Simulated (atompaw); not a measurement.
# A PAW (atompaw) potential for curium, from input to tests

Aim: build the potential from the settings below, then test how well it stands in for the atom: scattering, ghost states and the plane-wave cutoff that it needs.

The numbers are computed with atompaw 4.2.0.5 (PBE, scalar-relativistic, spin-unpolarised reference atom).

### Step 1. The design

Typed settings, in words:

```
element                 : curium (Cm, Z = 96)
type                    : PAW
frozen core             : [Xe] 4f14 5d10 5f7
valence charge          : 11
reference configuration : 6s2 6p6 6d1 7s1.5 7p0 (charge +0.5)
partial waves           : 6s (bound): rc 2.50 bohr; 7s (bound): rc 2.60 bohr; 6p (bound): rc 1.85 bohr; 7p (bound, empty): rc 2.60 bohr; 6d (bound): rc 2.35 bohr; 6d channel at 1.25 Ry: rc 2.35 bohr
local potential         : troulliermartins scheme with l = 3 at 0.5 Ry, radius 2.60 bohr
core correction         : smooth core density matched at 2.55 bohr
augmentation charge     : besselshape compensation charge, radius 2.30 bohr; PAW radius 2.60 bohr; waves and projectors: custom polynom gramschmidtortho
```

### Step 2. Generation

File Cm.input:

```
Cm 96
GGA-PBE scalarrelativistic loggrid 2001 logderivrange -6 5 276
7 7 6 5 0 0
7 0 1.5
7 1 0
6 2 1
5 3 7
0 0 0
c
c
c
c
c
v
v
c
c
c
c
v
v
c
c
c
v
c
c
2
2.60 2.30 2.60 2.55
n
n
y
1.25
n
custom polynom gramschmidtortho besselshape
3 0.5 troulliermartins
2.50
2.60
1.85
2.60
2.35
2.35
PWSCFOUT
UPFDX 0.0125d0 UPFXMIN -7.d0 UPFZMESH 96.d0
END
```

Started as:

```
$ atompaw < Cm.input > Cm.log
```

Output in the file Cm (summary file):

```text
 Completed calculations for Cm (AE)

 Exchange-correlation type: GGA, Perdew-Burke-Ernzerhof

 Radial integration grid is logarithmic 
 r0 =   7.2470609E-05 h =   6.9571785E-03   n =      2001 rmax =   8.0000000E+01

 Scalar relativistic calculation

 AEatom converged in  35 iterations
   nz     =  96.00
   delta  =       3.586920738824E-14

 All Electron Orbital energies:         
  n  l      occupancy      energy
  1  0      2.0000000E+00 -9.4805163E+03
  2  0      2.0000000E+00 -1.8024176E+03
  3  0      2.0000000E+00 -4.6166306E+02
  4  0      2.0000000E+00 -1.2093498E+02
  5  0      2.0000000E+00 -2.7737022E+01
  6  0      2.0000000E+00 -4.3450385E+00
  7  0      1.5000000E+00 -5.2303112E-01
  2  1      6.0000000E+00 -1.4719982E+03
  3  1      6.0000000E+00 -3.7095954E+02
  4  1      6.0000000E+00 -9.1388342E+01
  5  1      6.0000000E+00 -1.8415102E+01
  6  1      6.0000000E+00 -2.1326498E+00
  7  1      0.0000000E+00 -2.3464936E-01
  3  2      1.0000000E+01 -2.9789003E+02
  4  2      1.0000000E+01 -6.3597605E+01
  5  2      1.0000000E+01 -9.1212568E+00
  6  2      1.0000000E+00 -3.5219498E-01
  4  3      1.4000000E+01 -3.4792056E+01
  5  3      7.0000000E+00 -7.2444800E-01

 Total energy
   Total                    :   -62451.11358934894815

 ---
 Completed calculations for Cm (SC)

 Exchange-correlation type: GGA, Perdew-Burke-Ernzerhof

 Radial integration grid is logarithmic 
 r0 =   7.2470609E-05 h =   6.9571785E-03   n =      2001 rmax =   8.0000000E+01

 Scalar relativistic calculation

 SCatom converged in   4 iterations
   nz     =  96.00
   delta  =       1.390689642912E-14

 Valence Electron Orbital energies:         
  n  l      occupancy      energy
   6  0      2.0000000E+00 -4.3450385E+00
   7  0      1.5000000E+00 -5.2303112E-01
   6  1      6.0000000E+00 -2.1326498E+00
   7  1      0.0000000E+00 -2.3464936E-01
   6  2      1.0000000E+00 -3.5219498E-01

 Total energy
   Total                    :   -62451.11358936780016
   Valence                  :    -1076.62764444390359

 PAW parameters: 
       lmax =            2
         rc =    2.6092633575966686     
        irc =         1509
   rc_shape =    2.3021305601091600     
    rc_vloc =    2.6092633575966686     
    rc_core =    2.5553669194343436     
   Vloc: Norm-conserving Troullier-Martins with l= 3;e=   5.0000E-01
   Projector type: polynomial pseudization + Gram-Schmidt ortho.
   Bessel compensation charge shape zeroed at   2.3021E+00

 Number of basis functions     6
 No.   n  nodes  l      Energy         Cp coeff         Occ
  1    6    5    0   -0.4345039E+01  0.1000000E+01  0.2000000E+01
  2    7    6    0   -0.5230311E+00 -0.7136808E+00  0.1500000E+01
  3    6    4    1   -0.2132650E+01  0.1000000E+01  0.6000000E+01
  4    7    5    1   -0.2346494E+00 -0.5994071E+00  0.0000000E+00
  5    6    3    2   -0.3521950E+00  0.1000000E+01  0.1000000E+01
  6  999    4    2    0.1250000E+01 -0.6042516E+00  0.0000000E+00

 Eigenvalues of overlap operator (in the basis of projectors):
    1        1.02481065E-02
    2        9.36533628E-01
    3        1.02073447E+00
    4        8.06786313E+00
    5        8.30010145E+00
    6        3.97042651E+02

 Orbital leakage outside PAW augmentation regions
   orb  is_core?  %out_of_sphere
   1 0    T           0.00
   2 0    T           0.00
   3 0    T           0.00
   4 0    T           0.00
   5 0    T           0.00
   6 0    F           0.90
   7 0    F          82.11
   2 1    T           0.00
   3 1    T           0.00
   4 1    T           0.00
   5 1    T           0.00
   6 1    F           6.63
   7 1    F          95.72
   3 2    T           0.00
   4 2    T           0.00
   5 2    T           0.00
   6 2    F          54.47
   4 3    T           0.00
   5 3    T           3.03

 Summary of PAW energies
   Total valence energy     :  -1076.62763678535680
   Smooth energy            :     14.37002872840448
   One center               :  -1090.99766551376138
   Smooth kinetic           :     20.28043862688970
   Vloc energy              :    -16.76772161883158
   Smooth exch-corr         :    -12.46957532215096
   One-center xc            :  -1007.36781925133187
```

Wall time 15 s (1 thread, shared host).

All-electron and pseudo partial waves u(r) = r·R(r), from the program's wave files:

| r (bohr) | 6s AE | 6s PS | 7s AE | 7s PS |
| --- | --- | --- | --- | --- |
| 0.100 | -0.2933 | 0.1496 | 0.0950 | -0.0477 |
| 0.200 | 0.3345 | 0.2956 | -0.1089 | -0.0935 |
| 0.300 | 0.1916 | 0.4344 | -0.0588 | -0.1357 |
| 0.400 | -0.3648 | 0.5627 | 0.1219 | -0.1726 |
| 0.500 | -0.5867 | 0.6777 | 0.1863 | -0.2027 |
| 0.600 | -0.4222 | 0.7769 | 0.1212 | -0.2248 |
| 0.700 | -0.0608 | 0.8582 | -0.0053 | -0.2379 |
| 0.800 | 0.3267 | 0.9204 | -0.1325 | -0.2413 |
| 0.900 | 0.6476 | 0.9628 | -0.2273 | -0.2346 |
| 1.000 | 0.8704 | 0.9853 | -0.2791 | -0.2179 |
| 1.100 | 0.9978 | 0.9885 | -0.2897 | -0.1915 |
| 1.200 | 1.0469 | 0.9737 | -0.2665 | -0.1560 |
| 1.300 | 1.0381 | 0.9425 | -0.2184 | -0.1123 |
| 1.400 | 0.9899 | 0.8974 | -0.1536 | -0.0618 |
| 1.500 | 0.9176 | 0.8408 | -0.0792 | -0.0059 |
| 1.600 | 0.8326 | 0.7757 | -0.0005 | 0.0539 |
| 1.700 | 0.7430 | 0.7049 | 0.0784 | 0.1159 |
| 1.800 | 0.6545 | 0.6316 | 0.1544 | 0.1784 |
| 1.900 | 0.5705 | 0.5583 | 0.2257 | 0.2397 |
| 2.000 | 0.4930 | 0.4875 | 0.2910 | 0.2983 |
| 2.100 | 0.4231 | 0.4211 | 0.3497 | 0.3530 |
| 2.200 | 0.3610 | 0.3604 | 0.4016 | 0.4028 |
| 2.300 | 0.3064 | 0.3064 | 0.4467 | 0.4470 |
| 2.400 | 0.2591 | 0.2591 | 0.4851 | 0.4851 |
| 2.500 | 0.2183 | 0.2183 | 0.5172 | 0.5172 |
| 2.600 | 0.1834 | 0.1834 | 0.5435 | 0.5435 |

### Step 3. Does it scatter like the atom?

Taken from the files of the generation run. The phase is arctan(r·u′/u) with u = r·R, unwrapped, with energies in Ry. A pole is an energy at which the radial function vanishes at the test radius. The pseudo phase is shifted by a multiple of π to meet the all-electron one at the reference energy. Levels narrower than the energy grid can be missing from the poles. The last column is the largest difference on the grid between −1 and +1 Ry.

```tsv
channel	radius (bohr)	reference (Ry)	poles AE	poles PS	window around the reference with phases within 0.05 rad (Ry)	largest difference near zero (rad)
s	2.61	-0.52	-4.23, 3.70	-4.23, 3.92	the whole range	0.011
p	2.61	-0.23	-1.69	-1.69, 1.18	below 0.8	0.190
d	2.61	-0.35	1.24	1.24	below 4.2	0.000
```

Phases (rad) along the scan:

| E (Ry) | p AE | p PS | s AE | s PS |
| --- | --- | --- | --- | --- |
| -6.00 | 1.389 | 1.387 | 1.374 | 1.378 |
| -5.52 | 1.377 | 1.375 | 1.353 | 1.356 |
| -5.04 | 1.363 | 1.360 | 1.308 | 1.312 |
| -4.56 | 1.343 | 1.340 | 0.983 | 0.991 |
| -4.08 | 1.315 | 1.312 | -1.657 | -1.656 |
| -3.60 | 1.269 | 1.266 | -1.744 | -1.742 |
| -3.12 | 1.174 | 1.170 | -1.785 | -1.783 |
| -2.64 | 0.798 | 0.792 | -1.822 | -1.821 |
| -2.16 | -1.185 | -1.185 | -1.866 | -1.865 |
| -1.68 | -1.575 | -1.575 | -1.926 | -1.925 |
| -1.20 | -1.683 | -1.684 | -2.019 | -2.019 |
| -0.72 | -1.750 | -1.751 | -2.190 | -2.190 |
| -0.24 | -1.812 | -1.812 | -2.573 | -2.573 |
| 0.24 | -1.888 | -1.890 | -3.392 | -3.384 |
| 0.72 | -2.000 | -2.032 | -4.074 | -4.063 |
| 1.20 | -2.209 | -4.831 | -4.364 | -4.354 |
| 1.68 | -2.697 | -5.399 | -4.502 | -4.492 |
| 2.16 | -3.590 | -6.083 | -4.582 | -4.573 |
| 2.64 | -4.149 | -6.960 | -4.636 | -4.626 |
| 3.12 | -4.382 | -7.379 | -4.675 | -4.665 |
| 3.60 | -4.499 | -7.562 | -4.707 | -4.695 |
| 4.08 | -4.569 | -7.662 | -4.734 | -4.721 |
| 4.56 | -4.617 | -7.724 | -4.759 | -4.744 |

### Step 4. Cutoff and ghost test in a Bessel basis

This step uses the generator's waves and projectors in a separate script. Basis: spherical Bessel functions vanishing at 20 bohr, q² up to the cutoff; potential fixed at the reference.

All-electron valence levels (Ry): 6s -4.3450, 7s -0.5230, 6p -2.1326, 7p -0.2346, 6d -0.3522. The lowest levels of each channel (Ry) by cutoff; the last column sums, over occupied levels, occupation times the distance from the level at 400 Ry. A positive value at high cutoff is not a bound level.

| cutoff (Ry) | s #1 | s #2 | s #3 | p #1 | p #2 | d #1 | f #1 | Σ f·Δε (mRy) |
| --- | --- | --- | --- | --- | --- | --- | --- | --- |
| 8 | -4.3421 | -0.5226 | -0.1031 | -2.0366 | -0.2321 | -0.3364 | 0.0170 | 598.4 |
| 10 | -4.3444 | -0.5228 | -0.1032 | -2.1106 | -0.2343 | -0.3477 | 0.0170 | 138.3 |
| 15 | -4.3446 | -0.5230 | -0.1032 | -2.1314 | -0.2345 | -0.3520 | 0.0170 | 8.7 |
| 18 | -4.3450 | -0.5230 | -0.1032 | -2.1315 | -0.2346 | -0.3521 | 0.0170 | 7.2 |
| 21 | -4.3450 | -0.5242 | -0.4719 | -2.1319 | -0.2346 | -0.3521 | 0.0170 | 6.3 |
| 25 | -4.3451 | -2.8253 | -0.5230 | -2.1324 | -0.2346 | -0.3522 | 0.0169 | 1.4 |
| 30 | -5.4705 | -4.3450 | -0.5230 | -2.1326 | -0.2346 | -0.3522 | 0.0169 | 0.3 |
| 35 | -7.0511 | -4.3450 | -0.5230 | -2.1326 | -0.2346 | -0.3522 | 0.0169 | 0.3 |
| 40 | -7.9217 | -4.3450 | -0.5230 | -2.1326 | -0.2346 | -0.3522 | 0.0169 | 0.3 |
| 400 | -8.6099 | -4.3450 | -0.5230 | -2.1326 | -0.2346 | -0.3522 | 0.0169 | 0.0 |

The sum stays within 10 mRy from 15 Ry and within 1 mRy from 30 Ry. The sum leaves out empty levels, which can need more. Ghost test: ghost state, bound below the all-electron valence or empty levels of the same l: s at -117.1 eV.

### Step 5. Results

```
                                                quantity                                      value
               cutoffs for 10 and 1 mRy, occupied levels                            15 Ry and 30 Ry
                                            bound ghosts                            s at -117.14 eV
largest phase difference near zero energy, channels read                                  0.190 rad
         lowest eigenvalue of the overlap (Bessel basis)                                  0.328 (d)
        share of valence orbitals outside the PAW sphere  6s 1 %, 7s 82 %, 6p 7 %, 7p 96 %, 6d 54 %
                                                UPF file                                    written
```

In words: It has a bound ghost (s), a state that the atom doesn't have, and that rules the file out. The potential is soft on the atom at that tolerance: the looser tolerance needs 15 Ry. Near zero energy the largest phase difference among the channels read is 0.19 rad, in the p channel. The pseudo curves have a pole with no partner nearby in the atom's: p at 1.18 Ry. At positive energy that is a spurious or a displaced resonance. 
